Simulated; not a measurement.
**TePb (rocksalt type): how the settings move a single-point run**

Aim: see which settings change the result for TePb (rocksalt type), by how much, and at what cost.

Program: an electronic-structure code. Level of theory: reference: DFT, PBEsol, all-electron PAW with datasets made for the crystal, scalar-relativistic. These are calculated values, not measurements.

**1. Starting point**

It takes space group Fm-3m (No. 225, cubic). The conventional cell has a = 6.443 Å, b = 6.443 Å, c = 6.443 Å, α = 90.00°, β = 90.00°, γ = 90.00°. Pb (site symmetry m-3m) is surrounded by 6 Te at 3.22 Å. Te (site symmetry m-3m) is surrounded by 6 Pb at 3.22 Å.

As a file:

```
CELL_PARAMETERS angstrom
0.00000 3.22162 3.22162
3.22162 0.00000 3.22162
3.22162 3.22162 0.00000
ATOMIC_POSITIONS crystal
Pb 0.00000 0.00000 0.00000
Te 0.50000 0.50000 0.50000
```

**2. The reference run**

Contents of input.yaml:

```yaml
crystal:
  lattice:
    - [0.0, 3.2216235492, 3.2216235492]
    - [3.2216235492, 0.0, 3.2216235492]
    - [3.2216235492, 3.2216235492, 0.0]
  atoms:
    - { symbol: Pb, position: [0.0, 0.0, 0.0] }
    - { symbol: Te, position: [0.5, 0.5, 0.5] }
kpoints:
  mp_grid: { grid: [12, 12, 12] }
scf:
  occupations: { method: fermi_dirac, width: 0.05 }
hamiltonian:
  xc: pbesol
  pseudopotentials: { kind: all_electron, datasets: crystal }
output:
  forces: true
  stress: true
  eigenvalues: true
```

Launch:

```
$ dft run input.yaml --threads 1 --pin off --max-ram 2048MiB --backend cpu --events-out ev --progress --plain --runs-dir out
```

From the output:

```text
[...]
Basis set: ecut = 240 eV, 537 PW (Γ), exchange–correlation on 48×48×48 points (8 copies of the dense FFT grid, shifted against one another)
[...]
k-points: 72 of 1728
[...]
SCF iter   1: F=—  HF=-752721.971675 eV  |F-HF|=—  |Δ(HF+E_count)|=         —  Δρ=1.61e-2  dr2=4.13e-1  ethr=2.12e-3  ⟨swp⟩=4.8  Hψ=6025  notcnv=0
preconditioner: auto → none  [insulator: Δε(μ)=0.779 eV  Ē_g=14.406 eV  σ=0.050 eV  W_gap=1.00  n_scr=14 (ndim 8)  ℏωp=20.3 eV  f_vac=0.000  D(μ)=0.00/eV (n_scr^D=0)  ε∞_Penn≈3.0]
[...]
SCF iter   2: F=—  HF=-752721.849869 eV  |F-HF|=—  |Δ(HF+E_count)|=   1.22e-1  Δρ=6.06e-3  dr2=2.77e-2  ethr=1.34e-4  ⟨swp⟩=2.1  Hψ=4918  notcnv=0  defer=5
[...]
SCF iter   6: F=—  HF=-752721.841810 eV  |F-HF|=—  |Δ(HF+E_count)|=   1.57e-6  Δρ=2.75e-5  dr2=2.04e-7  ethr=4.26e-8  ⟨swp⟩=3.0  Hψ=1853  notcnv=0
SCF iter   7: F=-752721.841810 eV  HF=-752721.841810 eV  |F-HF|=7.80e-9  |Δ(HF+E_count)|=   5.87e-8  Δρ=4.50e-6  dr2=1.09e-8  ethr=1.02e-9  ⟨swp⟩=3.0  Hψ=1970  notcnv=0
[...]
SCF converged after 7 iterations
Free energy (F): -752721.841810 eV
[...]
E sigma→0 (E₀):  -752721.841806 eV
[...]
Fermi energy:    12.155883 eV
[...]
  P = ⅓ Tr σ = -0.0037 GPa (-0.037 kbar)
[...]
```

Wall time 9.9 s (1 thread of Arm Neoverse V1, shared host); peak memory 0.55 GiB.

**3. Changing settings: preconditioner kerker_dos**

Edit input.yaml of step 2 so:

```diff
@@ -12,2 +12,3 @@
   occupations: { method: fermi_dirac, width: 0.05 }
+  mixing: { preconditioner: kerker_dos }
 hamiltonian:
```

Launch:

```
$ dft run input.yaml --threads 1 --pin off --max-ram 2048MiB --backend cpu --events-out ev --progress --plain --runs-dir out
```

What it wrote:

```text
hamiltonian.pseudopotentials.datasets: crystal makes datasets for this crystal and solves the spheres of its atoms anew in each pass: cutoff 240.0 eV, the density's 960.0 eV; for an error of 0.50 meV an atom under PBE, 1.0 meV for the cell; an energy difference from a run of another recipe may be off by several times the error for the cell, under r2SCAN by more, where some 0.1 meV an atom stays at smaller errors; Te in spheres of 1.376 Å, 6 of its electrons in bands, 10 on its site; Pb in spheres of 1.376 Å, 14 of its electrons in bands; only band paths and densities of states list, in semicore columns, the levels of the semicore shells that are solved separately: 4d of Te
Engine: dft
Pseudopotentials: kind: all_electron
Pseudopotential: Pb, paw, valence charge 14, recommended cutoff 240 eV (normal), Koelling and Harmon's equation, gaussian nucleus
Pseudopotential: Te, paw, valence charge 16, recommended cutoff 240 eV (normal), Koelling and Harmon's equation, gaussian nucleus
Functional definition: PBEsol
  exchange = pbesol_x
  correlation = pbesol_c
Crystal: 2 atoms, lattice volume = 66.874 Å³
Basis set: ecut = 240 eV, 537 PW (Γ), exchange–correlation on 48×48×48 points (8 copies of the dense FFT grid, shifted against one another)
Bands: 14, of which v1, the nominal top of the filled ones, is band 10 counted from 1 (9 counted from 0)
Symmetry: 48 space group operations
Space group: Fm-3m (ITA 225), of the structure as read, at distance tolerance 4.1e-5 Å
k-points: 72 of 1728
Non-local potential: Pb, projectors of the file, l = 0: 1, l = 1: 1, l = 2: 2
Non-local potential: Te, projectors of the file, l = 0: 1, l = 1: 1
PAW form: soft (Blöchl's): semilocal exchange-correlation on the pseudo side does not see the compensation charge
PAW one-centre angular grid: Pb, 590 points (default); XC on its mesh's 1809 points in the sphere
PAW one-centre angular grid: Te, 110 points (default); XC on its mesh's 1857 points in the sphere
Initial density: superposition of atomic densities (neutral atoms: chi_scale 0, normalization atom)
Initial wavefunctions: pseudopotential atomic-orbital guess
Functional: x = pbesol(κ = 0.804, μ = 0.12345679012345678), c = pbesol(β = 0.046)
iter 1 solved again at ethr=2.12e-3 eV; its pass at ethr=1.00e-1 eV (dr2=4.25e-1 eV) is discarded
SCF iter   1: F=—  HF=-752721.971675 eV  |F-HF|=—  |Δ(HF+E_count)|=         —  Δρ=1.61e-2  dr2=4.13e-1  ethr=2.12e-3  ⟨swp⟩=4.8  Hψ=6025  notcnv=0
iter 2 solved again at ethr=1.34e-4 eV; its pass at ethr=2.07e-3 eV (dr2=2.68e-2 eV) is discarded
SCF iter   2: F=—  HF=-752721.849864 eV  |F-HF|=—  |Δ(HF+E_count)|=   1.22e-1  Δρ=6.06e-3  dr2=2.77e-2  ethr=1.34e-4  ⟨swp⟩=2.1  Hψ=4918  notcnv=0  defer=5
SCF iter   3: F=—  HF=-752721.840538 eV  |F-HF|=—  |Δ(HF+E_count)|=   9.33e-3  Δρ=2.66e-3  dr2=4.48e-3  ethr=1.34e-4  ⟨swp⟩=3.0  Hψ=2250  notcnv=0
SCF iter   4: F=—  HF=-752721.839640 eV  |F-HF|=—  |Δ(HF+E_count)|=   8.98e-4  Δρ=7.58e-4  dr2=3.27e-4  ethr=2.24e-5  ⟨swp⟩=2.0  Hψ=1731  notcnv=0
SCF iter   5: F=—  HF=-752721.841811 eV  |F-HF|=—  |Δ(HF+E_count)|=   2.17e-3  Δρ=1.44e-4  dr2=8.53e-6  ethr=1.63e-6  ⟨swp⟩=2.3  Hψ=2298  notcnv=0
SCF iter   6: F=—  HF=-752721.841810 eV  |F-HF|=—  |Δ(HF+E_count)|=   1.57e-6  Δρ=2.75e-5  dr2=2.04e-7  ethr=4.26e-8  ⟨swp⟩=3.0  Hψ=1852  notcnv=0
SCF iter   7: F=-752721.841810 eV  HF=-752721.841810 eV  |F-HF|=7.92e-9  |Δ(HF+E_count)|=   5.83e-8  Δρ=4.49e-6  dr2=1.09e-8  ethr=1.02e-9  ⟨swp⟩=3.0  Hψ=1971  notcnv=0
SCF 1 converged in 7 iterations: F = -752721.841810 eV  dr2 = 1.09e-8
  Residual-converged pass: ⟨swp⟩=3.2  Hψ=2370  notcnv=0  max |occ|·‖R‖ = 5.2e-6 eV (tolerance 5.3e-6 eV)  dr2=1.03e-8  dr2_onsite=1.01e-8  max |Δocc| = 1.8e-9
SCF converged after 7 iterations
Free energy (F): -752721.841810 eV
Harris-Foulkes:  -752721.841810 eV  (|F-HF|=7.92e-9)
Internal energy: -752721.841803 eV  (E = F + TS)
E sigma→0 (E₀):  -752721.841806 eV
Entropy (-TS):   -0.000007 eV (-0.004 meV/atom)
Past the cutoff: the bands carry plane waves up to 1.75 times it, of which those up to 1.5 times it add -0.000357 eV an atom, each by itself; the spheres take 0.000635 eV an atom off the energy for waves past 1.75 times it
By the cutoff:   a pressure is off by up to 0.008 GPa (1.2 times the spheres' own share and the shells' term, over an atom's volume, and 0.004 GPa: a bound that held against runs at twice the plane waves)
Past the cutoffs: a stress includes 0.0018 GPa for waves and charges beyond them, in addition to the slope of what the spheres take
In the spheres:  the bands' charges fall short by 2.6e-6 e at most (sound up to 1e-3), those of shells solved beside the bands by 3.6e-7 e (sound up to 5e-4)
Fermi energy:    12.155883 eV
--- Per-component energies (eV) ---
  The terms above E_closure are by the made datasets' own strengths, without shells solved beside the bands.
--- Forces (eV/Å), atoms counted from 1 ---
  atom   1  Pb    -0.00000000    -0.00000000     0.00000000
  atom   2  Te    -0.00000000     0.00000000     0.00000000
  max |Σ_I F_I| component: 2.17e-29 eV/Å
--- Stress (GPa, compression-positive) ---
       -0.003658      -0.000000      -0.000000
       -0.000000      -0.003658       0.000000
        0.000000       0.000000      -0.003658
  P = ⅓ Tr σ = -0.0037 GPa (-0.037 kbar)
  It holds what live shells' own plane waves past their cutoff add
--- Band table (eV; the first three rows and the last of 72) ---
  k-point 0: bands = ["-4.8428", "-4.8428", "-4.8313", "-4.8313", "-4.8313", "-0.2901", "6.2315", "10.4499", "10.4499", "10.4499", "15.8870", "15.8870"]
  k-point 1: bands = ["-4.8437", "-4.8437", "-4.8311", "-4.8303", "-4.8303", "-0.2295", "6.0220", "10.4675", "10.4675", "10.5708", "15.4729", "15.5869"]
  k-point 2: bands = ["-4.8465", "-4.8465", "-4.8307", "-4.8273", "-4.8273", "-0.0507", "5.4847", "10.5220", "10.5220", "10.8493", "14.6771", "14.9402"]
  k-point 71: bands = ["-4.8909", "-4.8454", "-4.8236", "-4.8236", "-4.8040", "1.5849", "3.8054", "7.9560", "7.9560", "11.4632", "13.4508", "17.0001"]
```

Run time: 9.4 s. Hardware: 1 thread of Arm Neoverse V1, shared host; peak memory 0.55 GiB.

Energy and cycle count are those of the reference, so the change (mixing) left the result and the number of cycles as they were.

**4. Changed: mp_grid.grid [18, 18, 18]**

Edit input.yaml of step 2 so:

```diff
@@ -9,3 +9,3 @@
 kpoints:
-  mp_grid: { grid: [12, 12, 12] }
+  mp_grid: { grid: [18, 18, 18] }
 scf:
```

Launch:

```
$ dft run input.yaml --threads 1 --pin off --max-ram 2048MiB --backend cpu --events-out ev --progress --plain --runs-dir out
```

What it wrote:

```text
hamiltonian.pseudopotentials.datasets: crystal makes datasets for this crystal and solves the spheres of its atoms anew in each pass: cutoff 240.0 eV, the density's 960.0 eV; for an error of 0.50 meV an atom under PBE, 1.0 meV for the cell; an energy difference from a run of another recipe may be off by several times the error for the cell, under r2SCAN by more, where some 0.1 meV an atom stays at smaller errors; Te in spheres of 1.376 Å, 6 of its electrons in bands, 10 on its site; Pb in spheres of 1.376 Å, 14 of its electrons in bands; only band paths and densities of states list, in semicore columns, the levels of the semicore shells that are solved separately: 4d of Te
Engine: dft
Pseudopotentials: kind: all_electron
Pseudopotential: Pb, paw, valence charge 14, recommended cutoff 240 eV (normal), Koelling and Harmon's equation, gaussian nucleus
Pseudopotential: Te, paw, valence charge 16, recommended cutoff 240 eV (normal), Koelling and Harmon's equation, gaussian nucleus
Functional definition: PBEsol
  exchange = pbesol_x
  correlation = pbesol_c
Crystal: 2 atoms, lattice volume = 66.874 Å³
Basis set: ecut = 240 eV, 537 PW (Γ), exchange–correlation on 48×48×48 points (8 copies of the dense FFT grid, shifted against one another)
Bands: 14, of which v1, the nominal top of the filled ones, is band 10 counted from 1 (9 counted from 0)
Symmetry: 48 space group operations
Space group: Fm-3m (ITA 225), of the structure as read, at distance tolerance 4.1e-5 Å
k-points: 195 of 5832
Non-local potential: Pb, projectors of the file, l = 0: 1, l = 1: 1, l = 2: 2
Non-local potential: Te, projectors of the file, l = 0: 1, l = 1: 1
PAW form: soft (Blöchl's): semilocal exchange-correlation on the pseudo side does not see the compensation charge
PAW one-centre angular grid: Pb, 590 points (default); XC on its mesh's 1809 points in the sphere
PAW one-centre angular grid: Te, 110 points (default); XC on its mesh's 1857 points in the sphere
Initial density: superposition of atomic densities (neutral atoms: chi_scale 0, normalization atom)
Initial wavefunctions: pseudopotential atomic-orbital guess
Functional: x = pbesol(κ = 0.804, μ = 0.12345679012345678), c = pbesol(β = 0.046)
iter 1 solved again at ethr=2.13e-3 eV; its pass at ethr=1.00e-1 eV (dr2=4.25e-1 eV) is discarded
SCF iter   1: F=—  HF=-752721.971664 eV  |F-HF|=—  |Δ(HF+E_count)|=         —  Δρ=1.61e-2  dr2=4.13e-1  ethr=2.13e-3  ⟨swp⟩=4.6  Hψ=16358  notcnv=0
preconditioner: auto → none  [insulator: Δε(μ)=0.779 eV  Ē_g=14.405 eV  σ=0.050 eV  W_gap=1.00  n_scr=14 (ndim 8)  ℏωp=20.3 eV  f_vac=0.000  D(μ)=0.00/eV (n_scr^D=0)  ε∞_Penn≈3.0]
iter 2 solved again at ethr=1.34e-4 eV; its pass at ethr=2.07e-3 eV (dr2=2.68e-2 eV) is discarded
SCF iter   2: F=—  HF=-752721.849838 eV  |F-HF|=—  |Δ(HF+E_count)|=   1.22e-1  Δρ=6.06e-3  dr2=2.77e-2  ethr=1.34e-4  ⟨swp⟩=2.1  Hψ=13369  notcnv=0  defer=15
SCF iter   3: F=—  HF=-752721.840513 eV  |F-HF|=—  |Δ(HF+E_count)|=   9.33e-3  Δρ=2.66e-3  dr2=4.49e-3  ethr=1.34e-4  ⟨swp⟩=3.0  Hψ=6083  notcnv=0  defer=2
SCF iter   4: F=—  HF=-752721.839614 eV  |F-HF|=—  |Δ(HF+E_count)|=   8.98e-4  Δρ=7.59e-4  dr2=3.27e-4  ethr=2.24e-5  ⟨swp⟩=2.0  Hψ=4692  notcnv=0  defer=1
SCF iter   5: F=—  HF=-752721.841775 eV  |F-HF|=—  |Δ(HF+E_count)|=   2.16e-3  Δρ=1.44e-4  dr2=8.55e-6  ethr=1.64e-6  ⟨swp⟩=2.3  Hψ=6233  notcnv=0  defer=1
SCF iter   6: F=—  HF=-752721.841773 eV  |F-HF|=—  |Δ(HF+E_count)|=   1.57e-6  Δρ=2.74e-5  dr2=2.05e-7  ethr=4.28e-8  ⟨swp⟩=2.9  Hψ=4983  notcnv=0
SCF iter   7: F=-752721.841773 eV  HF=-752721.841773 eV  |F-HF|=8.50e-9  |Δ(HF+E_count)|=   5.75e-8  Δρ=4.61e-6  dr2=1.14e-8  ethr=1.02e-9  ⟨swp⟩=3.0  Hψ=5366  notcnv=0
SCF 1 converged in 7 iterations: F = -752721.841773 eV  dr2 = 1.14e-8
  Residual-converged pass: ⟨swp⟩=3.1  Hψ=6432  notcnv=0  max |occ|·‖R‖ = 5.2e-6 eV (tolerance 5.3e-6 eV)  dr2=1.08e-8  dr2_onsite=1.01e-8  max |Δocc| = 6.4e-9
SCF converged after 7 iterations
Free energy (F): -752721.841773 eV
Harris-Foulkes:  -752721.841773 eV  (|F-HF|=8.50e-9)
Internal energy: -752721.841769 eV  (E = F + TS)
E sigma→0 (E₀):  -752721.841771 eV
Entropy (-TS):   -0.000004 eV (-0.002 meV/atom)
Past the cutoff: the bands carry plane waves up to 1.75 times it, of which those up to 1.5 times it add -0.000351 eV an atom, each by itself; the spheres take 0.000635 eV an atom off the energy for waves past 1.75 times it
By the cutoff:   a pressure is off by up to 0.008 GPa (1.2 times the spheres' own share and the shells' term, over an atom's volume, and 0.004 GPa: a bound that held against runs at twice the plane waves)
Past the cutoffs: a stress includes 0.0018 GPa for waves and charges beyond them, in addition to the slope of what the spheres take
In the spheres:  the bands' charges fall short by 2.7e-6 e at most (sound up to 1e-3), those of shells solved beside the bands by 3.6e-7 e (sound up to 5e-4)
Fermi energy:    12.162419 eV
--- Per-component energies (eV) ---
  The terms above E_closure are by the made datasets' own strengths, without shells solved beside the bands.
--- Forces (eV/Å), atoms counted from 1 ---
  atom   1  Pb    -0.00000000     0.00000000     0.00000000
  atom   2  Te    -0.00000000     0.00000000    -0.00000000
  max |Σ_I F_I| component: 2.54e-29 eV/Å
--- Stress (GPa, compression-positive) ---
       -0.003839       0.000000       0.000000
       -0.000000      -0.003839       0.000000
       -0.000000       0.000000      -0.003839
  P = ⅓ Tr σ = -0.0038 GPa (-0.038 kbar)
  It holds what live shells' own plane waves past their cutoff add
--- Band table (eV; the first three rows and the last of 195) ---
  k-point 0: bands = ["-4.8428", "-4.8428", "-4.8312", "-4.8312", "-4.8312", "-0.2900", "6.2315", "10.4499", "10.4499", "10.4499", "15.8870", "15.8870"]
  k-point 1: bands = ["-4.8432", "-4.8432", "-4.8312", "-4.8308", "-4.8308", "-0.2631", "6.1361", "10.4577", "10.4577", "10.5059", "15.6862", "15.7454"]
  k-point 2: bands = ["-4.8444", "-4.8444", "-4.8309", "-4.8295", "-4.8295", "-0.1827", "5.8711", "10.4815", "10.4815", "10.6536", "15.2215", "15.3910"]
  k-point 194: bands = ["-4.8916", "-4.8447", "-4.8268", "-4.8203", "-4.8040", "1.5794", "3.8247", "7.8160", "8.1038", "11.3092", "13.6306", "16.6904"]
```

Wall time 21 s (1 thread of Arm Neoverse V1, shared host); peak memory 0.71 GiB.

Changing the k-point mesh hardly moves the energy: 0.0 meV/atom. Cost: 21 s against 9.9 s.

**5. All runs together**

| run | ending | energy change | pressure (GPa) | gap (eV) | force (eV/Å) | cycles | time |
| --- | --- | --- | --- | --- | --- | --- | --- |
| reference | converged | 0 | 0.0 | 0.64 | 0.00 | 7 | 9.9 s |
| 1: preconditioner kerker_dos | converged | 0.0 meV/atom | 0.0 | 0.64 | 0.00 | 7 | 9.4 s |
| 2: mp_grid.grid [18, 18, 18] | converged | 0.0 meV/atom | 0.0 | 0.64 | 0.00 | 7 | 21 s |

Residual by cycle in the longest SCF loop of each run; runs are numbered as in the table. The quantity is the density residual dr2, in eV.

| cycle | reference | run 1 | run 2 |
| --- | --- | --- | --- |
| 1 | 0.413 | 0.413 | 0.413 |
| 2 | 0.0277 | 0.0277 | 0.0277 |
| 3 | 0.00448 | 0.00448 | 0.00449 |
| 4 | 3.3e-4 | 3.3e-4 | 3.3e-4 |
| 5 | 8.5e-6 | 8.5e-6 | 8.5e-6 |
| 6 | 2.0e-7 | 2.0e-7 | 2.0e-7 |
| 7 | 1.1e-8 | 1.1e-8 | 1.1e-8 |

**Reading.** Of the converged runs whose energies compare with the reference's, none moves it noticeably. Of the variants the dearest is «mp_grid.grid [18, 18, 18]» (21 s), the cheapest «preconditioner kerker_dos» (9.4 s), on a shared host. The gap of the reference lacks spin-orbit coupling, though the cell holds Te and Pb.
